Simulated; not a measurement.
**Si3Te: a trial structure relaxed**

Where does Si3Te go from the start given, TiAl3 (D0_22) type (I4/mmm, No. 139)?

Program: an electronic-structure code. Level of theory: DFT PBE, scalar-relativistic, plane waves, PAW. These are calculated values, not measurements.

### 1 The starting structure

It takes space group I4/mmm (No. 139, tetragonal). The conventional cell has a = 4.116 Å, b = 4.116 Å, c = 9.195 Å, α = 90.00°, β = 90.00°, γ = 90.00°. Around Si (site symmetry 4/mmm) lie 4 Te at 2.91 Å and 8 Si at 3.09 Å. Si (site symmetry -4m2) has 8 Si at 2.91 to 3.09 Å and 4 Te at 3.09 Å as nearest neighbours. Te (site symmetry 4/mmm) has 12 Si at 2.91 to 3.09 Å as nearest neighbours.

Structure file:

```cif
data_structure
_symmetry_space_group_name_H-M 'I4/mmm'
_symmetry_Int_Tables_number 139
_cell_length_a 4.1162
_cell_length_b 4.1162
_cell_length_c 9.1947
_cell_angle_alpha 90.000
_cell_angle_beta 90.000
_cell_angle_gamma 90.000
_cell_volume 155.79
loop_
_atom_site_label
_atom_site_type_symbol
_atom_site_symmetry_multiplicity
_atom_site_Wyckoff_symbol
_atom_site_fract_x
_atom_site_fract_y
_atom_site_fract_z
_atom_site_occupancy
Si1 Si 2 b 0.50000 0.50000 0.00000 1
Si2 Si 4 d 0.50000 0.00000 0.25000 1
Te1 Te 2 a 0.00000 0.00000 0.00000 1
```

### 2 Probe: one point at the start

Contents of input.yaml:

```yaml
crystal:
  lattice:
    - [-2.0581198423, 2.0581198423, 4.5973586087]
    - [2.0581198423, -2.0581198423, 4.5973586087]
    - [2.0581198423, 2.0581198423, -4.5973586087]
  atoms:
    - { symbol: Si, position: [0.5, 0.5, 0.0] }
    - { symbol: Si, position: [0.25, 0.75, 0.5] }
    - { symbol: Si, position: [0.75, 0.25, 0.5] }
    - { symbol: Te, position: [0.0, 0.0, 0.0] }
basis:
  ecutwfc: 420
kpoints:
  mp_grid: { grid: [6, 6, 6] }
hamiltonian:
  xc: pbe
scf:
  occupations: { method: gaussian, width: 0.1 }
  lower_state_search: "off"
output:
  forces: true
  stress: true
  eigenvalues: true
```

Launch:

```sh
> dft run input.yaml --threads 1 --pin off --max-ram 2560MiB --backend cpu --events-out ev --progress --plain --runs-dir out
```

The program printed, shortened:

```text
Warning: RAYON_NUM_THREADS=1 ignored (pool sized by the plan → 1); use --threads N
[...]
Pseudopotentials: kind: paw
Pseudopotential: Si, paw, valence charge 4, recommended cutoff 420 eV (normal), Si.paw
Pseudopotential: Te, paw, valence charge 16, recommended cutoff 420 eV (normal), Te.paw
Functional definition: PBE
[...]
Crystal: 4 atoms, lattice volume = 77.895 Å³
Basis set: ecut = 420 eV, 1555 PW (Γ), exchange–correlation on 80×80×80 points (8 copies of the dense FFT grid, shifted against one another)
Bands: 18, of which v1, the nominal top of the filled ones, is band 14 counted from 1 (13 counted from 0)
Symmetry: 16 space group operations
Space group: I4/mmm (ITA 139), of the structure as read, at distance tolerance 4.3e-5 Å
[...]
E sigma→0 (E₀):  -8884.381872 eV
Entropy (-TS):   -0.010809 eV (-2.702 meV/atom)
Fermi energy:    10.129507 eV
[...]
--- Forces (eV/Å), atoms counted from 1 ---
  atom   1  Si    -0.00000000     0.00000000    -0.00000000
  atom   2  Si     0.00000000    -0.00000000     0.00000000
  atom   3  Si     0.00000000    -0.00000000     0.00000000
  atom   4  Te    -0.00000000     0.00000000     0.00000000
[...]
--- Stress (GPa, compression-positive) ---
       -0.487830      -0.000000       0.000000
       -0.000000      -0.487830       0.000000
        0.000000      -0.000000      -2.672619
  P = ⅓ Tr σ = -1.2161 GPa (-12.161 kbar)
--- Band table (eV; the first three rows and the last of 30) ---
  k-point 0: bands = ["-27.6758", "-27.6751", "-27.6692", "-27.6681", "-27.6681", "-4.0685", "2.2772", "4.1425", "5.1116", "6.1614", "6.1614", "6.3784", "7.7558", "7.7558", "9.0235", "9.3406", "12.7096", "12.7096"]
[...]
```

It took 2.3 s on 1 thread of Arm Neoverse V2, shared host; peak memory 0.36 GiB.

From the probe: pressure -1.2 GPa, largest force 0.00 eV/Å, gap on this mesh none (metal). By this gap the next run takes a mesh of 16×16×16.

(Part 1 of 4 ends here.)
